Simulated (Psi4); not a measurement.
# CH6O2Si (SMILES C[SiH](O)O) at M06-L/cc-pVDZ

What is the energy change on altering one bond length of CH6O2Si at M06-L/cc-pVDZ? 

Program for the calculation: Psi4 1.11.

1 further run of the same task is left out (set aside as unsound or not needed).

## (1) The system as given

CH6O2Si has 10 atoms, charge 0, and is taken as a singlet. SMILES: `C[SiH](O)O`. Geometry: relaxed at PBE0-D4/def2-TZVP. This is one conformer, not always the lowest.

Bond lengths: C1–Si2 1.852 Å, Si2–O3 1.647 Å, Si2–O4 1.646 Å, C1–H5 1.093 Å, C1–H6 1.093 Å, C1–H7 1.092 Å, Si2–H8 1.484 Å, O3–H9 0.958 Å, O4–H10 0.958 Å. Some angles: C1–Si2–O3 105.2°, C1–Si2–O4 112.8°, O3–Si2–O4 112.2°, C1–Si2–H8 113.0°, O3–Si2–H8 110.8°, O4–Si2–H8 103.1°, Si2–C1–H5 111.0°, Si2–C1–H6 110.6°, Si2–C1–H7 110.8°, Si2–O3–H9 117.2°.

## (2) The energy at M06-L/cc-pVDZ

The input, ch6o2si.dat:

```
memory 1600 MB

molecule {
  0 1
  C     -2.44341588     0.65724675    -0.27665590
  Si     0.97793327     0.34015070     0.39079536
  O      1.22907787    -2.18452340     2.19359409
  O      2.69285973     0.11054898    -2.19510587
  H     -3.17681859    -1.03897142    -1.20110992
  H     -3.50241840     0.92426505     1.47549816
  H     -2.80510946     2.27485231    -1.50686761
  H      2.05715586     2.58873582     1.67184070
  H      2.87521830    -2.58306664     2.83421124
  H      2.25274251    -1.18599212    -3.38053106
  units au
  symmetry c1
  no_reorient
  no_com
}

set {
  basis                cc-pVDZ
  reference            rks
  puream               true
  e_convergence        1e-09
  d_convergence        1e-08
  scf_type             pk
  dft_radial_points    99
  dft_spherical_points 590
}

energy_value, wavefunction = energy("m06-l", return_wfn=True)
oeprop(wavefunction, "WIBERG_LOWDIN_INDICES", "DIPOLE", "LOWDIN_CHARGES")
```

Command:

```console
$ psi4 -i ch6o2si.dat -o ch6o2si.out -n 1
```

ch6o2si.out (excerpt; [...] marks lines left out):

```text
[...]
  Running in c1 symmetry.
[...]
  Nuclear repulsion =  183.964371712465692
[...]
  Multiplicity = 1
[...]
  Nalpha       = 21
  Nbeta        = 21
[...]
    Number of basis functions: 90
[...]
   @RKS iter   1:  -481.24278189063921   -1.74894e-01   1.19215e-02 ADIIS/DIIS
[...]
   @RKS iter  12:  -481.72663866037146   -1.06866e-11   7.53657e-09 DIIS
[...]
    Orbital Energies [Eh]
    ---------------------
    Doubly Occupied:
       1A    -65.867746     2A    -18.961903     3A    -18.961864
       4A    -10.037518     5A     -5.270567     6A     -3.581896
       7A     -3.579695     8A     -3.577658     9A     -0.982582
      10A     -0.964191    11A     -0.663603    12A     -0.518636
      13A     -0.477199    14A     -0.384008    15A     -0.371594
      16A     -0.357506    17A     -0.335571    18A     -0.332672
      19A     -0.278674    20A     -0.273726    21A     -0.259944
[...]
  @RKS Final Energy:  -481.72663866037146
   => Energetics <=
    Nuclear Repulsion Energy =            183.9643717124656916
    One-Electron Energy =               -1029.8754324371211624
    Two-Electron Energy =                 410.1272577779010362
    DFT Exchange-Correlation Energy =     -45.9428357136169723
    Empirical Dispersion Energy =           0.0000000000000000
    VV10 Nonlocal Energy =                  0.0000000000000000
    Total Energy =                       -481.7266386603714636
[...]
 Multipole Moments:
 ------------------------------------------------------------------------------------
     Multipole            Electronic (a.u.)      Nuclear  (a.u.)        Total (a.u.)
 ------------------------------------------------------------------------------------
 L = 1.  Multiply by 2.5417464519 to convert [e a0] to [Debye]
 Dipole X            :        -28.1509340           28.1068415           -0.0440925
 Dipole Y            :          6.5674323           -6.9063821           -0.3389497
 Dipole Z            :         -3.8648667            3.6921469           -0.1727198
 Magnitude           :                                                    0.3829663
[...]
```

Run time: 75 s. Hardware: 1 thread of Intel Xeon Platinum 8259CL at 2.50GHz (Skylake/Cascade Lake), shared host; peak memory 1.1 GiB.

## (3) The distorted shape at the same level

The input, job.in:

```
memory 1600 mb

molecule mol {
  0 1
  C     -2.28452393     0.61718455    -0.53954704
  Si     1.13682522     0.30008851     0.12790422
  O      1.38796982    -2.22458559     1.93070295
  O      2.85175168     0.07048678    -2.45799701
  H     -3.01792664    -1.07903362    -1.46400106
  H     -3.50241840     0.92426505     1.47549816
  H     -2.64621751     2.23479011    -1.76975875
  H      2.21604781     2.54867362     1.40894956
  H      3.03411025    -2.62312883     2.57132010
  H      2.41163447    -1.22605431    -3.64342220
  units bohr
  symmetry c1
}

set globals {
  basis                cc-pVDZ
  puream               true
  e_convergence        1e-09
  d_convergence        1e-08
  scf_type             pk
  dft_radial_points    99
  dft_spherical_points 590
}

e_tot, wfn = energy('m06-l', return_wfn=True)
oeprop(wfn, 'MULLIKEN_CHARGES', 'WIBERG_LOWDIN_INDICES', 'MAYER_INDICES')
```

Command:

```console
$ psi4 -i job.in -o job.out -n 1
```

job.out (excerpt; [...] marks lines left out):

```text
[...]
  Running in c1 symmetry.
[...]
  Nuclear repulsion =  183.322282253917507
[...]
  Multiplicity = 1
[...]
  Nalpha       = 21
  Nbeta        = 21
[...]
    Number of basis functions: 90
[...]
   @RKS iter   1:  -481.23177999551052   -2.07775e-01   1.18671e-02 DIIS/ADIIS
[...]
   @RKS iter  12:  -481.71501101793626   -1.05729e-11   7.97820e-09 DIIS
[...]
  @RKS Final Energy:  -481.71501101793626
   => Energetics <=
    Nuclear Repulsion Energy =            183.3222822539175070
    One-Electron Energy =               -1028.6024515099588825
    Two-Electron Energy =                 409.4543243145685096
    DFT Exchange-Correlation Energy =     -45.8891660764633613
    Empirical Dispersion Energy =           0.0000000000000000
    VV10 Nonlocal Energy =                  0.0000000000000000
    Total Energy =                       -481.7150110179362628
[...]
 Multipole Moments:
 ------------------------------------------------------------------------------------
     Multipole            Electronic (a.u.)      Nuclear  (a.u.)        Total (a.u.)
 ------------------------------------------------------------------------------------
 L = 1.  Multiply by 2.5417464519 to convert [e a0] to [Debye]
 Dipole X            :          3.4174179           -3.4346852           -0.0172673
 Dipole Y            :         -1.4149452            1.0702025           -0.3447427
 Dipole Z            :          0.0168526           -0.2153430           -0.1984904
 Magnitude           :                                                    0.3981760
[...]
  Mulliken Charges: (a.u.)
   Center  Symbol    Alpha    Beta     Spin     Total
       1     C     3.17536  3.17536  0.00000 -0.35073
       2    SI     6.63813  6.63813  0.00000  0.72373
       3     O     4.20385  4.20385  0.00000 -0.40770
       4     O     4.20488  4.20488  0.00000 -0.40976
       5     H     0.46419  0.46419  0.00000  0.07161
       6     H     0.45648  0.45648  0.00000  0.08704
       7     H     0.46225  0.46225  0.00000  0.07549
       8     H     0.57155  0.57155  0.00000 -0.14310
       9     H     0.41046  0.41046  0.00000  0.17909
      10     H     0.41284  0.41284  0.00000  0.17432
[...]
```

It took 75 s on 1 thread of Intel Xeon Platinum 8259CL at 2.50GHz (Skylake/Cascade Lake), shared host; peak memory 1.1 GiB.

## (4) Results

At M06-L/cc-pVDZ:

| quantity | value |
| --- | --- |
| first shape: total energy | -481.72664 Eh |
| first shape: dipole moment | 0.97 D |
| first shape: HOMO energy | -7.07 eV |
| first shape: LUMO energy | 1.31 eV |
| first shape: HOMO–LUMO gap | 8.38 eV |
| distorted shape: total energy | -481.71501 Eh |
| distorted shape: dipole moment | 1.01 D |
| distorted shape: HOMO energy | -7.08 eV |
| distorted shape: LUMO energy | 1.14 eV |
| distorted shape: HOMO–LUMO gap | 8.22 eV |
| energy change with the C1–H6 bond stretched from 1.093 to 1.257 Å | 0.316 eV |

In words: With the C1–H6 bond stretched from 1.093 to 1.257 Å the energy rises by 0.32 eV (30.5 kJ/mol). The first shape isn't relaxed at this level, so the change isn't measured from a minimum.
